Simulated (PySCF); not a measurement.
**TPSS/def2-TZVP (core potential) run of AgF (SMILES [F][Ag])**

Aim: the energy change on altering one bond length of AgF at TPSS/def2-TZVP (core potential), from 2 runs. Input form: a Python script.

The results are computed with PySCF 2.14.0.

2 further runs of the same task are left out: 2 set aside as unsound or not needed. Runs told in other sessions of the task aren't counted.

### 1 The structure to begin with

AgF has 2 atoms, charge 0, and is taken as a singlet. As SMILES, `[F][Ag]`. Geometry: relaxed at PBE0-D4/def2-TZVP.

Bond lengths: F1–Ag2 1.986 Å.

### 2 A single-point energy at TPSS/def2-TZVP (core potential)

Contents of run.py:

```python
from pyscf import gto, dft

molecule = gto.M(
    atom='F 0.860000 -0.334300 0.425600; Ag -0.830500 0.274100 -0.421500',
    basis='def2-tzvp',
    ecp={'Ag': 'def2-svp'},
    verbose=3,
    spin=0,
    max_memory=1860,
)

ks = dft.RKS(molecule)
ks.xc = 'tpss'
ks.grids.level = 5
ks.conv_tol = 1e-10
ks.kernel()
if not ks.converged:
    ks = ks.newton().run(ks.mo_coeff, ks.mo_occ)

e_tot = ks.e_tot
print('E(%s) = %.9f' % ('TPSS', e_tot))
```

Command:

```bash
OMP_NUM_THREADS=1 python run.py
```

The program printed:

```text
converged SCF energy = -246.811938339421
E(TPSS) = -246.811938339
```

It took 11 s on 1 thread of Arm Neoverse V2, shared host; peak memory 0.38 GiB.

### 3 The distorted shape at the same level

Contents of input.py:

```python
from pyscf import gto, dft

mol = gto.Mole()
mol.atom = '''
F      2.104378    -0.804201     1.044399
Ag    -1.569418     0.517974    -0.796520
'''
mol.ecp = {'Ag': 'def2-svp'}
mol.charge = 0
mol.basis = 'def2-tzvp'
mol.max_memory = 1860
mol.unit = 'bohr'
mol.verbose = 3
mol.build()

mf = dft.RKS(mol, xc='tpss')
mf.grids.level = 5
mf.conv_tol = 1e-10
mf.kernel()
if not mf.converged:
    mf = mf.newton().run(mf.mo_coeff, mf.mo_occ)

etot = mf.e_tot
print('E(%s) = %.9f' % ('TPSS', etot))
```

Command:

```bash
OMP_NUM_THREADS=1 python input.py
```

The program printed:

```text
converged SCF energy = -246.797859348306
E(TPSS) = -246.797859348
```

It took 11 s on 1 thread of Arm Neoverse V2, shared host; peak memory 0.38 GiB.

### 4 Summary of results

At TPSS/def2-TZVP (core potential):

| quantity | value |
| --- | --- |
| first shape: total energy | -246.81194 Eh |
| first shape: dipole moment | 5.31 D |
| first shape: HOMO energy | -6.51 eV |
| first shape: LUMO energy | -3.94 eV |
| first shape: HOMO–LUMO gap | 2.56 eV |
| distorted shape: total energy | -246.79786 Eh |
| distorted shape: dipole moment | 6.29 D |
| distorted shape: HOMO energy | -6.14 eV |
| distorted shape: LUMO energy | -4.36 eV |
| distorted shape: HOMO–LUMO gap | 1.78 eV |
| energy change with the F1–Ag2 bond stretched from 1.986 to 2.284 Å | 0.383 eV |

With the F1–Ag2 bond stretched from 1.986 to 2.284 Å the energy rises by 0.38 eV (37.0 kJ/mol). The first shape isn't relaxed at this level, so the change isn't measured from a minimum.
